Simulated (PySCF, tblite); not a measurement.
# C4H7BrO2Si2: geometry, infrared bands and NMR shifts

What infrared bands and NMR shifts should C4H7BrO2Si2 (`[SiH3]O[SiH2]c1ccc(Br)o1`) show?

Programs: tblite 0.8.0 and PySCF 2.14.0, with density-fitted response routines of our own. Each step states its level of theory. These are calculated values for one molecule in the gas phase, unless marked as measured. Atoms are numbered from 0 throughout.

## (1) Starting geometry

16 atoms, charge 0, multiplicity 1; geometry from: force field or distance geometry start.

Bonds of the start (Å): Si0–O1 1.72, O1–Si2 1.74, Si2–C3 1.82, C3–C4 1.39, C4–C5 1.39, C5–C6 1.40, C6–Br7 1.91, C6–O8 1.30, O8–C3 1.33, Si0–H9 1.46, Si0–H10 1.48, Si0–H11 1.49, Si2–H12 1.46, Si2–H13 1.48, C4–H14 1.06, C5–H15 1.09.

## (2) Optimising the geometry with GFN2-xTB

The job: settings as JSON, then the geometry in Å.

```
{"job": {"kind": "relax", "xc": "GFN2-xTB", "basis": "xTB"}, "charge": 0, "multiplicity": 1}
Si    -3.399600     0.196900    -0.268000
O     -1.768300     0.090000    -0.813200
Si    -0.811700     0.360500     0.613400
C      0.966800     0.064400     0.355700
C      1.609700    -1.168200     0.285200
C      2.954700    -0.857700     0.088800
C      3.049300     0.537300     0.073100
Br     4.706400     1.453700    -0.147900
O      1.859700     1.037800     0.241500
H     -4.336000     0.497900    -1.345100
H     -3.833200    -1.010800     0.465000
H     -3.434500     1.356400     0.672800
H     -1.128700     1.710800     1.068300
H     -1.376600    -0.548900     1.630900
H      1.174300    -2.132700     0.341100
H      3.760300    -1.578400    -0.005700
```

On the command line:

```console
$ OMP_NUM_THREADS=1 python probes_run.py task.json out
```

This one command runs all jobs of the session in turn.

Output:

```text
step      E/eV     max force
  0    -758.29945    2.868
  1    -758.58972    1.926
  2    -758.69562    0.839
  3    -758.75820    1.049
  4    -758.83254    0.700
  5    -758.87989    0.692
  6    -758.93979    0.708
  7    -758.98997    0.556
  8    -759.02814    0.528
  9    -759.06310    0.503
 10    -759.09087    0.569
 11    -759.12304    0.563
 12    -759.16704    0.519
 13    -759.20916    0.382
 14    -759.23307    0.371
 15    -759.24713    0.292
 16    -759.25905    0.219
 17    -759.26703    0.217
 18    -759.27464    0.302
 19    -759.28317    0.336
 20    -759.29258    0.297
 21    -759.30092    0.224
 22    -759.30640    0.153
 23    -759.30961    0.134
 24    -759.31208    0.107
 25    -759.31450    0.108
 26    -759.31727    0.154
 27    -759.32046    0.144
 28    -759.32385    0.173
 29    -759.32724    0.138
 30    -759.33085    0.152
 31    -759.33490    0.182
 32    -759.33976    0.260
 33    -759.34553    0.270
 34    -759.35065    0.195
 35    -759.35536    0.174
 36    -759.36074    0.184
 37    -759.36824    0.229
 38    -759.37684    0.194
 39    -759.38316    0.169
 40    -759.38722    0.176
 41    -759.39007    0.150
 42    -759.39259    0.205
 43    -759.39580    0.160
 44    -759.40202    0.128
 45    -759.40445    0.171
 46    -759.40720    0.133
 47    -759.41004    0.126
 48    -759.41360    0.119
 49    -759.41678    0.156
 50    -759.41935    0.127
 51    -759.42122    0.109
 52    -759.42289    0.131
 53    -759.42477    0.120
 54    -759.42679    0.144
 55    -759.42853    0.108
 56    -759.42968    0.078
 57    -759.43066    0.089
 58    -759.43170    0.082
 59    -759.43315    0.093
 60    -759.43449    0.075
 61    -759.43553    0.069
 62    -759.43653    0.072
 63    -759.43733    0.060
 64    -759.43789    0.052
 65    -759.43836    0.057
 66    -759.43887    0.056
 67    -759.43948    0.071
 68    -759.44014    0.055
 69    -759.44070    0.048
 70    -759.44130    0.052
 71    -759.44185    0.074
 72    -759.44277    0.083
 73    -759.44373    0.069
 74    -759.44469    0.072
 75    -759.44378    0.240
 76    -759.44603    0.077
 77    -759.44656    0.073
 78    -759.44732    0.052
 79    -759.44828    0.079
 80    -759.44886    0.068
 81    -759.44934    0.055
 82    -759.44969    0.035
 83    -759.44983    0.027
 84    -759.44992    0.019
 85    -759.44997    0.018
 86    -759.45003    0.021
 87    -759.45012    0.022
 88    -759.45024    0.027
 89    -759.45032    0.023
 90    -759.45038    0.017
 91    -759.45043    0.017
 92    -759.45051    0.023
 93    -759.45065    0.039
 94    -759.45090    0.048
 95    -759.45121    0.043
 96    -759.45148    0.036
 97    -759.45168    0.040
 98    -759.45185    0.041
 99    -759.45205    0.037
100    -759.45230    0.034
101    -759.45254    0.035
102    -759.45260    0.071
103    -759.45292    0.042
104    -759.45311    0.035
105    -759.45337    0.033
106    -759.45353    0.039
107    -759.45376    0.048
108    -759.45402    0.051
109    -759.45443    0.039
110    -759.45467    0.026
111    -759.45480    0.025
112    -759.45483    0.038
113    -759.45496    0.025
114    -759.45506    0.036
115    -759.45527    0.042
116    -759.45549    0.037
117    -759.45566    0.045
118    -759.45582    0.043
119    -759.45602    0.031
120    -759.45613    0.030
121    -759.45638    0.032
122    -759.45667    0.037
123    -759.45705    0.046
124    -759.45744    0.046
125    -759.45785    0.055
126    -759.45826    0.064
127    -759.45867    0.065
128    -759.45922    0.067
129    -759.45983    0.059
130    -759.46008    0.091
131    -759.46080    0.050
132    -759.46117    0.047
133    -759.46168    0.071
134    -759.46198    0.072
135    -759.46238    0.051
136    -759.46262    0.057
137    -759.46272    0.056
138    -759.46290    0.037
139    -759.46301    0.028
140    -759.46320    0.028
141    -759.46343    0.031
142    -759.46364    0.039
143    -759.46386    0.039
144    -759.46407    0.040
145    -759.46427    0.048
146    -759.46445    0.049
147    -759.46470    0.060
148    -759.46504    0.048
149    -759.46578    0.059
150    -759.46632    0.071
151    -759.46785    0.076
152    -759.46961    0.078
153    -759.47124    0.139
154    -759.46893    0.238
155    -759.47321    0.114
156    -759.47411    0.092
157    -759.47642    0.105
158    -759.47752    0.113
159    -759.47902    0.062
160    -759.48003    0.092
161    -759.48153    0.092
162    -759.48257    0.124
163    -759.48321    0.090
164    -759.48433    0.064
165    -759.48441    0.179
166    -759.48503    0.081
167    -759.48529    0.078
168    -759.48571    0.037
169    -759.48592    0.032
170    -759.48623    0.048
171    -759.48654    0.036
172    -759.48674    0.048
173    -759.48692    0.029
174    -759.48702    0.020
175    -759.48708    0.017
176    -759.48709    0.014
177    -759.48710    0.010
```

The steps of the relaxation: (not every step is listed)

```
step  energy from step 0 (eV)  largest force (eV/Å)
   0                   0.0000                2.8678
   1                  -0.2903                1.9260
   2                  -0.3962                0.8390
   3                  -0.4588                1.0489
   4                  -0.5331                0.6999
   5                  -0.5804                0.6918
   6                  -0.6403                0.7079
   7                  -0.6905                0.5563
   8                  -0.7287                0.5283
  24                  -1.0126                0.1071
  40                  -1.0878                0.1755
  56                  -1.1302                0.0779
  72                  -1.1433                0.0829
  88                  -1.1508                0.0274
 104                  -1.1537                0.0349
 120                  -1.1567                0.0299
 136                  -1.1632                0.0568
 152                  -1.1702                0.0784
 168                  -1.1863                0.0370
 172                  -1.1873                0.0478
 173                  -1.1875                0.0295
 174                  -1.1876                0.0197
 175                  -1.1876                0.0168
 176                  -1.1876                0.0145
 177                  -1.1877                0.0100
```

Distances of close pairs at the start and the end, largest changes first:

| bond | before (Å) | after (Å) | change (Å) |
| --- | --- | --- | --- |
| O1–Si2 | 1.739 | 1.612 | -0.127 |
| Si0–O1 | 1.723 | 1.622 | -0.101 |
| Si2–C3 | 1.821 | 1.877 | +0.056 |
| C6–Br7 | 1.906 | 1.867 | -0.040 |
| C6–O8 | 1.302 | 1.338 | +0.036 |
| C5–C6 | 1.398 | 1.363 | -0.035 |
| C3–O8 | 1.326 | 1.359 | +0.033 |
| Si0–H11 | 1.494 | 1.460 | -0.033 |

The end geometry stands in the next job.

## (3) Infrared spectrum with GFN2-xTB

The job: settings as JSON, then the geometry in Å.

```
{"job": {"kind": "ir", "xc": "GFN2-xTB", "basis": "xTB"}, "charge": 0, "multiplicity": 1}
Si    -3.169256    -0.335528    -0.288518
O     -1.922648     0.243009     0.573216
Si    -0.689255     0.958495     1.325348
C      0.873436     0.264630     0.550005
C      1.106131    -0.653005    -0.440967
C      2.505921    -0.766768    -0.592046
C      3.023437     0.097518     0.326176
Br     4.794248     0.516333     0.742131
O      2.064282     0.722803     1.018037
H     -2.752468    -0.335145    -1.690046
H     -3.404207    -1.684872     0.218530
H     -4.297066     0.561224    -0.050013
H     -0.776328     2.399122     1.090497
H     -0.775670     0.589947     2.736618
H      0.356565    -1.182445    -0.992771
H      3.055278    -1.386374    -1.270124
```

Output:

```text
mode    cm-1     km/mol
  1       9.5      0.53
  2      16.8      0.11
  3      33.3      0.34
  4      44.9      4.70
  5      86.4      4.05
  6     114.8      0.24
  7     150.4      2.21
  8     221.6      1.32
  9     288.8      1.26
 10     341.3     12.03
 11     469.2     26.35
 12     503.1     85.33
 13     555.8      3.31
 14     579.1      1.42
 15     581.4     14.24
 16     599.2     45.26
 17     603.0     78.50
 18     627.3      9.51
 19     743.3    612.41
 20     767.8    152.72
 21     774.8    287.44
 22     777.4    356.18
 23     812.1     15.80
 24     819.8    268.08
 25     844.0      3.17
 26     896.2      3.86
 27     925.7     21.39
 28    1039.0     28.38
 29    1099.1     15.87
 30    1124.8    762.14
 31    1170.1     86.40
 32    1196.0      3.72
 33    1343.0     14.93
 34    1437.0     63.94
 35    1548.6     18.56
 36    2250.7    169.48
 37    2255.8    385.94
 38    2270.3    470.30
 39    2272.6    198.04
 40    2286.4    111.80
 41    3181.7     16.98
 42    3192.9      2.69
```

Which atoms move in the most intense modes:

```
cm⁻¹  km/mol                                  atoms
 743   612.4           H13 36 %, H12 36 %, Si2 14 %
 775   287.4  H11 34 %, H12 22 %, H13 19 %, H9 11 %
 777   356.2                      H9 49 %, H10 19 %
 820   268.1  H9 26 %, H10 25 %, H11 25 %, Si0 13 %
1125   762.1                      O1 76 %, Si2 11 %
2256   385.9                                H9 78 %
2270   470.3                     H10 46 %, H11 45 %
2273   198.0                     H13 68 %, H12 26 %
```

## (4) NMR shieldings: PBE0/pcSseg-1

The job, as its differences from that of step 3:

```diff
@@ -1,2 +1,2 @@
-{"job": {"kind": "ir", "xc": "GFN2-xTB", "basis": "xTB"}, "charge": 0, "multiplicity": 1}
+{"job": {"kind": "nmr", "xc": "PBE0", "basis": "pcSseg-1"}, "charge": 0, "multiplicity": 1}
 Si    -3.169256    -0.335528    -0.288518
```

Method: GIAO PBE0/pcSseg-1 NMR shielding, non-relativistic, gas phase.

Output:

```text
coarse grid: 68544 points
cycle   1  E = -3458.8991638627  dE =  3.638e-01  |g| = 1.113e+00  |ddm| = 4.089e+00
cycle   2  E = -3458.6657525548  dE =  2.334e-01  |g| = 1.453e+00  |ddm| = 1.791e+00
cycle   3  E = -3459.0373045819  dE = -3.716e-01  |g| = 2.634e-01  |ddm| = 1.390e+00
cycle   4  E = -3459.0487503504  dE = -1.145e-02  |g| = 7.899e-02  |ddm| = 2.334e-01
cycle   5  E = -3459.0495996453  dE = -8.493e-04  |g| = 3.208e-02  |ddm| = 8.013e-02
cycle   6  E = -3459.0498051946  dE = -2.055e-04  |g| = 8.404e-03  |ddm| = 2.747e-02
cycle   7  E = -3459.0498194744  dE = -1.428e-05  |g| = 2.363e-03  |ddm| = 9.305e-03
cycle   8  E = -3459.0498207962  dE = -1.322e-06  |g| = 7.493e-04  |ddm| = 2.574e-03
final grid: 141784 points
cycle   9  E = -3459.0498086145  dE =  2.877e-07  |g| = 1.348e-03  |ddm| = 2.141e-03
cycle  10  E = -3459.0498074483  dE =  1.166e-06  |g| = 2.566e-03  |ddm| = 3.460e-03
cycle  11  E = -3459.0498090523  dE = -1.604e-06  |g| = 1.863e-04  |ddm| = 2.290e-03
cycle  12  E = -3459.0498090580  dE = -5.666e-09  |g| = 2.078e-05  |ddm| = 1.307e-04
cycle  13  E = -3459.0498090581  dE = -7.458e-11  |g| = 4.727e-06  |ddm| = 1.762e-05
converged SCF energy = -3459.0498090581

GIAO shielding tensors (ppm)
atom      isotropic    diamagn.    paramagn.     s11        s22        s33       span
  0 Si     390.899     879.967    -489.067    355.588    357.202    459.908    104.321
  1 O      341.410     397.639     -56.229    261.785    365.406    397.039    135.253
  2 Si     393.325     880.735    -487.410    356.941    370.914    452.118     95.177
  3 C       26.815     259.675    -232.860    -38.808     16.878    102.375    141.183
  4 C       56.769     252.314    -195.545    -40.388     51.961    158.735    199.122
  5 C       67.909     253.520    -185.611    -18.801     70.862    151.665    170.467
  6 C       35.757     251.762    -216.005    -36.069     68.139     75.201    111.270
  7 Br    2069.991    3118.910   -1048.919   1480.218   1822.692   2907.065   1426.847
  8 O        8.916     400.724    -391.808   -111.783    -84.408    222.938    334.721
  9 H       26.387      30.547      -4.160     22.641     25.502     31.018      8.377
 10 H       26.421      29.213      -2.792     23.134     24.700     31.429      8.295
 11 H       26.438      27.855      -1.416     22.804     24.806     31.705      8.901
 12 H       26.190      29.201      -3.011     22.235     25.623     30.711      8.476
 13 H       26.221      28.781      -2.560     22.200     25.614     30.850      8.649
 14 H       24.474      34.370      -9.897     21.825     24.356     27.240      5.414
 15 H       24.963      31.393      -6.430     21.742     24.782     28.364      6.622
```

Wall time 57 s (1 thread of Arm Neoverse V1, shared host); peak memory 0.95 GiB.

The references, computed at this level on geometries of the same kind, shield at (ppm): 1H TMS 31.72, 13C TMS 186.9, 29Si TMS 349.2, 17O H2O 336.1, 79Br HBr 2622. Their shielding less the atom's gives the shift. The references are single molecules in the gas phase, so shifts against H2O, NH3, PH3, H3PO4 or CFCl3 are not on the usual liquid scales and can be off by tens of ppm. Atoms listed in one row are averaged.

```csv
atoms,environment,σ (ppm),δ (ppm),δ scaled to CDCl3
C3,substituted aromatic carbon next to the ring oxygen,26.8,160.1,154.4
C6,aromatic carbon bearing bromine,35.8,151.2,130.8
C4,aromatic CH,56.8,130.2,125.1
C5,aromatic CH,67.9,119.0,114.2
H14,hydrogen on an aromatic CH,24.47,7.24,6.93
H15,hydrogen on an aromatic CH,24.96,6.75,6.47
"H12, H13","hydrogen on a silicon bonded to C, O",26.21,5.51,–
"H9, H10, H11",hydrogen on a silicon bonded to O,26.42,5.30,–
Si0,"silicon bonded to O, 3 H",390.9,-41.7,–
Si2,"silicon bonded to C, O, 2 H",393.3,-44.2,–
O8,aromatic ring oxygen,8.9,327.2,–
O1,oxygen bonded to 2 Si,341.4,-5.3,–
Br7,bromine bonded to C,2070,552,–
```

The scaled column applies a straight-line fit of computed shieldings to shifts measured in CDCl3, with any fitted terms for Cl, Br or S neighbours (root-mean-square error 0.16 ppm for H, 1.9 ppm for C).

Charges from the same density, by scheme (e):

```csv
atoms,Mulliken,IAO,Hirshfeld,ESP fit
Si0,0.73,0.89,0.40,0.60
O1,-0.71,-0.89,-0.30,-0.35
Si2,0.92,1.05,0.41,0.33
C3,-0.08,-0.16,-0.05,0.13
C4,-0.12,-0.19,-0.08,-0.31
C5,-0.07,-0.23,-0.09,-0.07
C6,0.21,0.07,0.05,-0.08
Br7,-0.07,0.07,0.00,0.02
O8,-0.37,-0.22,-0.07,-0.09
```

Mayer bond orders: Si0–O1 0.91, O1–Si2 0.97, Si2–C3 0.85, C3–C4 1.56, C4–C5 1.26, C5–C6 1.49, C6–Br7 1.04, C6–O8 1.09, O8–C3 1.00.

Ring of atoms C3, C4, C5, C6, O8: NICS(0) -11.4, NICS(1) -10.0, NICS(1)zz -24.8 ppm (means of both faces).

## (5) Outcome

| quantity | value |
| --- | --- |
| strongest single infrared mode (GFN2-xTB) | 1125 cm⁻¹, 762 km/mol |
| zero-point energy (GFN2-xTB) | 58.4 kcal/mol |
| 13C shifts against TMS (PBE0/pcSseg-1) | 160.1, 151.2, 130.2, 119.0 ppm |
| 1H shifts against TMS (PBE0/pcSseg-1, means over atoms taken as alike) | 7.24, 6.75, 5.51, 5.30 ppm |
| 29Si shifts against TMS (PBE0/pcSseg-1) | -41.7, -44.2 ppm |
| 17O shifts against H2O (PBE0/pcSseg-1) | 327.2, -5.3 ppm |
| 79Br shifts against HBr (PBE0/pcSseg-1) | 552 ppm |

What this shows: Relaxing lowered the energy by 1.188 eV in 177 steps; the close pair that moved most is O1–Si2, from 1.739 to 1.612 Å. All 42 modes are real, so the xTB geometry is a minimum. The strongest single mode, at 1125 cm⁻¹, moves mainly O1. GFN2-xTB is a fitted tight-binding method: band positions and strengths are rough. Its intensities can rank the bands wrongly. C6 stands next to heavy halogen, whose spin-orbit shielding this run leaves out, so the computed shift lies too far downfield, most of all for carbon beside Br or I. At PBE0/pcSseg-1: Shielding is most anisotropic at Br7 (span 1427 ppm, paramagnetic term -1049 ppm). NICS(1)zz of -25 ppm above the planar ring from C3 marks a diatropic (aromatic) ring current. Spin-orbit coupling is left out, which matters for shieldings and couplings at and beside the heavy atoms.
